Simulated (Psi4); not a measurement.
# InCl2O (SMILES [O][In]([Cl])[Cl]) at UDSD-PBEP86/def2-SVPD (core potential, density fitting for correlation)

Aim: the vertical doublet–quartet gap of InCl2O at UDSD-PBEP86/def2-SVPD (core potential, density fitting for correlation), from 2 runs. 

The results are computed with Psi4 1.11.

1 further run of the same task is left out (set aside as unsound or not needed).

## (1) The system as given

InCl2O has 4 atoms, charge 0, and is taken as a doublet. SMILES: `[O][In]([Cl])[Cl]`. The shape is that of a PBE0-D4/def2-TZVP optimisation.

Bond lengths: O1–In2 1.989 Å, In2–Cl3 2.293 Å, In2–Cl4 2.293 Å. Angles: O1–In2–Cl3 119.2°, O1–In2–Cl4 119.2°, Cl3–In2–Cl4 121.6°.

## (2) The energy at UDSD-PBEP86/def2-SVPD (core potential, density fitting for correlation)

File input.dat:

```
memory 2200 mb

molecule {
  0 2
  O      0.606300     1.014000     1.667600
  In     0.031700     0.016000     0.045400
  Cl     0.741600    -2.145000    -0.248200
  Cl    -1.324100     1.054700    -1.485200
  symmetry c1
}

set {
  basis                def2-SVPD
  reference            uks
  puream               true
  e_convergence        1e-09
  d_convergence        1e-08
  scf_type             pk
  dft_radial_points    99
  dft_spherical_points 590
  num_frozen_docc      15
  maxiter              100
}

energy("dsd-pbep86")
```

Command:

```console
$ psi4 input.dat output.dat -n 1
```

output.dat:

```text
[...]
    !!!  WARNING: ECP capability is in beta. Please check occupations closely.  !!!
[...]
  Running in c1 symmetry.
[...]
  Nuclear repulsion =  286.555074893542837
[...]
  Multiplicity = 2
[...]
  Nalpha       = 32
  Nbeta        = 31
[...]
    Number of basis functions: 109
[...]
   @UKS iter   1: -1183.30488172833884   -9.47781e-01   8.05552e-03 ADIIS/DIIS
[...]
   @UKS iter  26: -1183.92191343760396   -6.82121e-12   7.60261e-09 DIIS
[...]
   @S^2 Observed:                7.598617472E-01
[...]
    Orbital Energies [Eh]
    ---------------------
    Alpha Occupied:
       1A   -103.667464     2A   -103.667448     3A    -20.139273
       4A    -10.201086     5A    -10.201076     6A     -7.772658
       7A     -7.772644     8A     -7.769035     9A     -7.769024
      10A     -7.768738    11A     -7.768727    12A     -5.227895
      13A     -3.540555    14A     -3.536065    15A     -3.533183
      16A     -1.210712    17A     -1.060559    18A     -1.059078
      19A     -1.030902    20A     -1.028477    21A     -1.015570
      22A     -0.981117    23A     -0.972433    24A     -0.577070
      25A     -0.569024    26A     -0.495330    27A     -0.490564
      28A     -0.473332    29A     -0.449008    30A     -0.438909
      31A     -0.438399    32A     -0.434459
[...]
  @UKS Final Energy: -1183.92191343760396
   => Energetics <=
    Nuclear Repulsion Energy =            286.5550748935428373
    One-Electron Energy =               -2279.1816815619813497
    Two-Electron Energy =                 832.0118611932887234
    DFT Exchange-Correlation Energy =     -23.3071679624541943
    Empirical Dispersion Energy =           0.0000000000000000
    VV10 Nonlocal Energy =                  0.0000000000000000
    Total Energy =                      -1183.9219134376039619
[...]
 Multipole Moments:
 ------------------------------------------------------------------------------------
     Multipole            Electronic (a.u.)      Nuclear  (a.u.)        Total (a.u.)
 ------------------------------------------------------------------------------------
 L = 1.  Multiply by 2.5417464519 to convert [e a0] to [Debye]
 Dipole X            :          4.0756782           -4.1223022           -0.0466240
 Dipole Y            :          7.0846000           -7.1651270           -0.0805269
 Dipole Z            :         11.5150094          -11.6460658           -0.1310564
 Magnitude           :                                                    0.1607301
[...]
```

Wall time 41 s (1 thread of Intel Xeon Platinum 8259CL at 2.50GHz (Skylake/Cascade Lake), shared host); peak memory 0.75 GiB.

## (3) The quartet, same level

File run_ase.py:

```python
import numpy as np
from ase.calculators.psi4 import Psi4
from ase import Atoms

atoms = Atoms(['O', 'In', 'Cl', 'Cl'], positions=[
    [0.606300, 1.014000, 1.667600],
    [0.031700, 0.016000, 0.045400],
    [0.741600, -2.145000, -0.248200],
    [-1.324100, 1.054700, -1.485200],
])
calc = Psi4(atoms=atoms, method='dsd-pbep86', basis='def2-SVPD', memory='2200MB', num_threads=1, charge=0, multiplicity=4, label='calc', reference='uks')
calc.psi4.set_options({'puream': True, 'e_convergence': 1e-09, 'd_convergence': 1e-08, 'scf_type': 'pk', 'dft_radial_points': 99, 'dft_spherical_points': 590, 'num_frozen_docc': 15, 'maxiter': 100})
atoms.calc = calc

print(f'energy: {atoms.get_potential_energy():.6f} eV')
```

Command:

```console
$ python run_ase.py
```

calc.dat:

```text
[...]
    !!!  WARNING: ECP capability is in beta. Please check occupations closely.  !!!
[...]
  Running in c1 symmetry.
[...]
  Nuclear repulsion =  286.555074893542837
[...]
  Multiplicity = 4
[...]
  Nalpha       = 33
  Nbeta        = 30
[...]
    Number of basis functions: 109
[...]
   @UKS iter   1: -1182.87758690560781   -5.20486e-01   8.98618e-03 ADIIS/DIIS
[...]
   @UKS iter  27: -1183.76143197469787   -1.10276e-10   9.48969e-09 DIIS
[...]
   @S^2 Observed:                3.763578236E+00
[...]
    Orbital Energies [Eh]
    ---------------------
    Alpha Occupied:
       1A   -103.626215     2A   -103.626201     3A    -20.364342
       4A    -10.161341     5A    -10.161335     6A     -7.734778
       7A     -7.734769     8A     -7.728831     9A     -7.728825
      10A     -7.728584    11A     -7.728576    12A     -5.193351
      13A     -3.501741    14A     -3.501370    15A     -3.496624
      16A     -1.446712    17A     -1.028971    18A     -1.026782
      19A     -1.003307    20A     -0.998487    21A     -0.990776
      22A     -0.950908    23A     -0.946380    24A     -0.781902
      25A     -0.781211    26A     -0.729292    27A     -0.518723
      28A     -0.460604    29A     -0.419030    30A     -0.416170
      31A     -0.404155    32A     -0.403018    33A     -0.227945
[...]
  @UKS Final Energy: -1183.76143197469787
   => Energetics <=
    Nuclear Repulsion Energy =            286.5550748935428373
    One-Electron Energy =               -2279.5008122991666824
    Two-Electron Energy =                 832.4863142836044290
    DFT Exchange-Correlation Energy =     -23.3020088526784086
    Empirical Dispersion Energy =           0.0000000000000000
    VV10 Nonlocal Energy =                  0.0000000000000000
    Total Energy =                      -1183.7614319746978708
[...]
 Multipole Moments:
 ------------------------------------------------------------------------------------
     Multipole            Electronic (a.u.)      Nuclear  (a.u.)        Total (a.u.)
 ------------------------------------------------------------------------------------
 L = 1.  Multiply by 2.5417464519 to convert [e a0] to [Debye]
 Dipole X            :          4.7021420           -4.1223022            0.5798398
 Dipole Y            :          8.1722592           -7.1651270            1.0071323
 Dipole Z            :         13.2826333          -11.6460658            1.6365675
 Magnitude           :                                                    2.0072077
[...]
```

The script printed:

```text
energy: -32218.676543 eV
```

Wall time 40 s (1 thread of Intel Xeon Platinum 8259CL at 2.50GHz (Skylake/Cascade Lake), shared host); peak memory 0.77 GiB.

## (4) Results

At UDSD-PBEP86/def2-SVPD (core potential, density fitting for correlation), 15 core orbitals frozen:

```
                                                         quantity           value
                                            doublet: total energy  -1184.19648 Eh
doublet: HOMO energy (SCF part's orbitals) (highest over α and β)       -11.67 eV
 doublet: LUMO energy (SCF part's orbitals) (lowest over α and β)        -1.08 eV
                                                    doublet: ⟨S²⟩           0.760
                                            quartet: total energy  -1184.01453 Eh
quartet: HOMO energy (SCF part's orbitals) (highest over α and β)        -6.20 eV
 quartet: LUMO energy (SCF part's orbitals) (lowest over α and β)        -4.21 eV
                                                    quartet: ⟨S²⟩           3.764
                 vertical energy of the quartet above the doublet        4.951 eV
```

In words: At this shape the quartet lies 4.95 eV (114 kcal/mol) above the doublet.
